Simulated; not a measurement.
A first try at a test of scalar relativity of GeN (charge +1), using the DFT code, driven from Python.

`run_x2c.py`
```python
import dft as az
import numpy as np

GEOMETRY = """
Ge    0.00000    0.00000    0.00000
N     0.00000    0.00000    1.91500
"""

molecule = az.Crystal.molecule()
for line in GEOMETRY.strip().splitlines():
    symbol, *xyz = line.split()
    molecule = molecule.atom(symbol, [float(v) for v in xyz])

setup = (
    molecule.calculation()
    .functional("pbe0", dispersion="d3bj")
    .charge(1)
    .forces()
)
sets = {"none": "cc-pVTZ", "scalar": "cc-pVTZ-DK"}
found = {kind: setup.basis(gaussian=basis).pseudopotentials(relativity=kind).run(threads=1, pin="off").report for kind, basis in sets.items()}
for kind, each in found.items():
    dipole = 4.803205 * np.linalg.norm(each["charge_distribution"]["dipole_moment_e_ang"])
    print(f"{kind:7s} E = {each['free_energy_ev']:.4f} eV  dipole {dipole:.3f} D  largest force component {np.abs(each['forces_ev_ang']).max():.4f} eV/A")
print(f"relativity lowers the total energy by {found['none']['free_energy_ev'] - found['scalar']['free_energy_ev']:.3f} eV")
```

```console
$ python run_x2c.py
none    E = -57986.2467 eV  dipole 1.297 D  largest force component 0.2803 eV/A
scalar  E = -58579.7141 eV  dipole 1.356 D  largest force component 0.3010 eV/A
relativity lowers the total energy by 593.467 eV
```

No error stopped it. What is wrong with the input all the same?

The fault: an open-shell molecule is run without spin. The change:

```diff
--- before
+++ after
@@ -17,2 +17,3 @@
     .charge(1)
+    .spin("collinear", total=2)
     .forces()
```

After the fix:

```console
$ python run_x2c.py
none    E = -57988.1875 eV  dipole 1.670 D  largest force component 0.2302 eV/A
scalar  E = -58581.6544 eV  dipole 1.725 D  largest force component 0.2463 eV/A
relativity lowers the total energy by 593.467 eV
```

Total energies depend on the basis set; only differences at equal settings carry meaning. The geometry is a force-field or estimated start, not a minimum of this method. The basis set changes with the Hamiltonian (a set recontracted for scalar relativity), and most of the change in the total lies in the cores. The run takes the species as open-shell (spin multiplicity 3), which needn't be its ground state. An ion's dipole depends on the origin; the program takes it about the centre of nuclear charge. The spin state was assumed, and another may lie lower. Hardware and time: 12 s on 1 thread of Arm Neoverse V1 (shared host), peak memory 0.23 GiB.
